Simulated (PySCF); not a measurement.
# KH: the SCF solver's settings

Aim: find out which solver settings change the answer for KH.

Method: method and basis as typed in the scripts; program: PySCF 2.14.0.

1 further run of the same task is left out (it didn't finish).

### 1 The system as given

KH: 2 atoms, charge 0, spin multiplicity 1.

Bond lengths: K1–H2 2.265 Å.

### 2 The base run

The input, input.py:

```python
from pyscf import gto, scf, ci

mol = gto.M(
    atom='K 0 0 0; H 0 0 2.265',
    basis='def2-svpd',
    charge=0,
    spin=0,
    symmetry=True,
    verbose=4,
)
mf = scf.UHF(mol)
mf.kernel()
ci.CISD(mf, frozen=5).kernel()
mf.dip_moment()
print('orbital energies (hartree):', [e[max(0, n-3):n+3].round(4) for e, n in zip(mf.mo_energy, mol.nelec)])
```

Run with:

```sh
> OMP_NUM_THREADS=1 python input.py
```

Its log is not repeated here.

In short: E(SCF) = -599.605514 Eh, 11 cycles, E(CISD) − E(SCF) = -0.08150 Eh, μ = 8.78 D (of the SCF density).

The bond length is a typed value, not an optimised one.

### 3 Convergence threshold 1e-11 hartree

Variant 1 changes convergence threshold: default → 1e-11 hartree.

input.py: that of step 2 with these lines changed.

```diff
@@ -11,2 +11,3 @@
 mf = scf.UHF(mol)
+mf.conv_tol = 1e-11
 mf.kernel()
```

Run with:

```sh
> OMP_NUM_THREADS=1 python input.py
```

The program printed, shortened:

```text
[lines on the frontier levels of each cycle are left out]
PySCF version 2.14.0

[INPUT] verbose = 4
[INPUT] num. atoms = 2
[INPUT] num. electrons = 20
[INPUT] charge = 0
[INPUT] spin (= nelec alpha-beta = 2S) = 0
[INPUT] symmetry True subgroup None
[INPUT] Mole.unit = angstrom
[INPUT] Symbol           X                Y                Z      unit          X                Y                Z       unit  Magmom
[INPUT]  1 K      0.000000000000   0.000000000000   0.000000000000 AA    0.000000000000   0.000000000000   0.000000000000 Bohr   0.0
[INPUT]  2 H      0.000000000000   0.000000000000   2.265000000000 AA    0.000000000000   0.000000000000   4.280229672140 Bohr   0.0

nuclear repulsion = 4.43901413133775
point group symmetry = Coov
symmetry origin: [0.         0.         0.21401148]
symmetry axis x: [1. 0. 0.]
symmetry axis y: [0. 1. 0.]
symmetry axis z: [0. 0. 1.]
num. orbitals of irrep A1 = 15
num. orbitals of irrep E1x = 8
num. orbitals of irrep E1y = 8
num. orbitals of irrep E2x = 2
num. orbitals of irrep E2y = 2
number of shells = 15
number of NR pGTOs = 64
number of NR cGTOs = 35
basis = def2-svpd
ecp = {}

******** <class 'pyscf.scf.uhf_symm.SymAdaptedUHF'> ********
method = SymAdaptedUHF
initial guess = minao
damping factor = 0
level_shift factor = 0
DIIS = <class 'pyscf.scf.diis.CDIIS'>
diis_start_cycle = 1
diis_space = 8
diis_damp = 0
SCF conv_tol = 1e-11
SCF conv_tol_grad = None
SCF max_cycles = 50
direct_scf = True
direct_scf_tol = 1e-13
number electrons alpha = 10  beta = 10
Freeze 0 electrons in irreps []
    20 free electrons in irreps A1 E1x E1y E2x E2y
Set gradient conv threshold to 3.16228e-06
init E= -599.357097765771
cycle= 1 E= -599.589191463746  delta_E= -0.232  |g|= 0.126  |ddm|= 0.832
cycle= 2 E= -599.605054619678  delta_E= -0.0159  |g|= 0.0157  |ddm|= 0.231
cycle= 3 E= -599.605452478755  delta_E= -0.000398  |g|= 0.0042  |ddm|= 0.0391
cycle= 4 E= -599.605505922972  delta_E= -5.34e-05  |g|= 0.00124  |ddm|= 0.0169
cycle= 5 E= -599.605513550699  delta_E= -7.63e-06  |g|= 0.000207  |ddm|= 0.00735
cycle= 6 E= -599.605513777443  delta_E= -2.27e-07  |g|= 6.21e-05  |ddm|= 0.00133
cycle= 7 E= -599.60551379733  delta_E= -1.99e-08  |g|= 4.34e-05  |ddm|= 0.000374
cycle= 8 E= -599.605513814647  delta_E= -1.73e-08  |g|= 3.42e-05  |ddm|= 0.000386
cycle= 9 E= -599.605513836754  delta_E= -2.21e-08  |g|= 1.99e-05  |ddm|= 0.000735
cycle= 10 E= -599.60551384444  delta_E= -7.69e-09  |g|= 7.55e-06  |ddm|= 0.000571
cycle= 11 E= -599.605513845091  delta_E= -6.51e-10  |g|= 8.58e-07  |ddm|= 0.000182
cycle= 12 E= -599.605513845096  delta_E= -5.12e-12  |g|= 1.28e-07  |ddm|= 1.09e-05
Extra cycle  E= -599.605513845096  delta_E= 5.68e-13  |g|= 4.28e-08  |ddm|= 1.06e-06
converged SCF energy = -599.605513845096  <S^2> = 7.8159701e-14  2S+1 = 1

******** <class 'pyscf.ci.ucisd.UCISD'> ********
CISD nocc = (np.int64(5), np.int64(5)), nmo = (30, 30)
frozen orbitals 5
max_cycle = 50
direct = 0
conv_tol = 1e-09
max_cycle = 50
max_space = 12
lindep = 0
nroots = 1
Init t2, MP2 energy = -0.0704346428754885
UCISD converged
E(UCISD) = -599.6870112458322  E_corr = -0.08149740073664792
Dipole moment(X, Y, Z, Debye):  0.00000,  0.00000, -8.77853
orbital energies (hartree): [array([-0.9416, -0.9354, -0.2368, -0.006 ,  0.0279,  0.0279]), array([-0.9416, -0.9354, -0.2368, -0.006 ,  0.0279,  0.0279])]
```

It took 1.3 s on 1 thread of Arm Neoverse V1, shared host.

This run: E(SCF) = -599.605514 Eh (no change), 12 cycles, E(CISD) − E(SCF) = -0.08150 Eh, μ = 8.78 D (of the SCF density).

### 4 DIIS space 20

Variant 2 changes DIIS space: default → 20.

input.py: that of step 2 with these lines changed.

```diff
@@ -11,2 +11,3 @@
 mf = scf.UHF(mol)
+mf.diis_space = 20
 mf.kernel()
```

Run with:

```sh
> OMP_NUM_THREADS=1 python input.py
```

The program printed, shortened:

```text
[lines on the frontier levels of each cycle are left out]
[... 37 set-up lines left out, the same as in an earlier log ...]
diis_space = 20
[... 1 set-up line left out, the same as in an earlier log ...]
SCF conv_tol = 1e-09
[... 7 set-up lines left out, the same as in an earlier log ...]
Set gradient conv threshold to 3.16228e-05
init E= -599.357097765771
cycle= 1 E= -599.589191463746  delta_E= -0.232  |g|= 0.126  |ddm|= 0.832
cycle= 2 E= -599.605054619678  delta_E= -0.0159  |g|= 0.0157  |ddm|= 0.231
cycle= 3 E= -599.605452478755  delta_E= -0.000398  |g|= 0.0042  |ddm|= 0.0391
cycle= 4 E= -599.605505922972  delta_E= -5.34e-05  |g|= 0.00124  |ddm|= 0.0169
cycle= 5 E= -599.605513550699  delta_E= -7.63e-06  |g|= 0.000207  |ddm|= 0.00735
cycle= 6 E= -599.605513777443  delta_E= -2.27e-07  |g|= 6.21e-05  |ddm|= 0.00133
cycle= 7 E= -599.60551379733  delta_E= -1.99e-08  |g|= 4.34e-05  |ddm|= 0.000374
cycle= 8 E= -599.605513814647  delta_E= -1.73e-08  |g|= 3.42e-05  |ddm|= 0.000386
cycle= 9 E= -599.605513836754  delta_E= -2.21e-08  |g|= 1.99e-05  |ddm|= 0.000735
cycle= 10 E= -599.605513844498  delta_E= -7.74e-09  |g|= 7.24e-06  |ddm|= 0.00058
cycle= 11 E= -599.605513845094  delta_E= -5.96e-10  |g|= 5.57e-07  |ddm|= 0.000178
Extra cycle  E= -599.605513845094  delta_E= -3.41e-13  |g|= 2.53e-07  |ddm|= 4.22e-06
converged SCF energy = -599.605513845094  <S^2> = 1.7976731e-11  2S+1 = 1

******** <class 'pyscf.ci.ucisd.UCISD'> ********
CISD nocc = (np.int64(5), np.int64(5)), nmo = (30, 30)
frozen orbitals 5
max_cycle = 50
direct = 0
conv_tol = 1e-09
max_cycle = 50
max_space = 12
lindep = 0
nroots = 1
Init t2, MP2 energy = -0.0704346469166396
UCISD converged
E(UCISD) = -599.6870112464994  E_corr = -0.08149740140506689
Dipole moment(X, Y, Z, Debye):  0.00000,  0.00000, -8.77852
orbital energies (hartree): [array([-0.9416, -0.9354, -0.2368, -0.006 ,  0.0279,  0.0279]), array([-0.9416, -0.9354, -0.2368, -0.006 ,  0.0279,  0.0279])]
```

Wall time 1.1 s (1 thread of Arm Neoverse V1, shared host).

This run: E(SCF) = -599.605514 Eh (no change), 11 cycles, E(CISD) − E(SCF) = -0.08150 Eh, μ = 8.78 D (of the SCF density).

### 5 Comparison

| run | E(SCF) (hartree) | from base (eV) | cycles | gap (eV) | SCF dipole (D) | after the SCF |
| --- | --- | --- | --- | --- | --- | --- |
| base | -599.605514 | 0 | 11 | 6.28 | 8.78 | CISD correlation -2.218 eV, core frozen |
| convergence threshold 1e-11 hartree | -599.605514 | 0.0000 | 12 | 6.28 | 8.78 | CISD correlation -2.218 eV, core frozen |
| DIIS space 20 | -599.605514 | 0.0000 | 11 | 6.28 | 8.78 | CISD correlation -2.218 eV, core frozen |

Wall time on 1 thread of Arm Neoverse V1, shared host, start-up included: base 1.2 s; convergence threshold 1e-11 hartree 1.3 s; DIIS space 20 1.1 s.

Distance from each run's final energy (log10 hartree) by cycle:

| run | cycle 1 | cycle 2 | cycle 3 | cycle 5 | cycle 8 | cycle 12 |
| --- | --- | --- | --- | --- | --- | --- |
| base | -1.8 | -3.3 | -4.2 | -6.5 | -7.5 | done |
| convergence threshold 1e-11 hartree | -1.8 | -3.3 | -4.2 | -6.5 | -7.5 | < -11 |
| DIIS space 20 | -1.8 | -3.3 | -4.2 | -6.5 | -7.5 | done |

What this shows: With convergence threshold 1e-11 hartree or DIIS space 20 the SCF ends at the base energy.
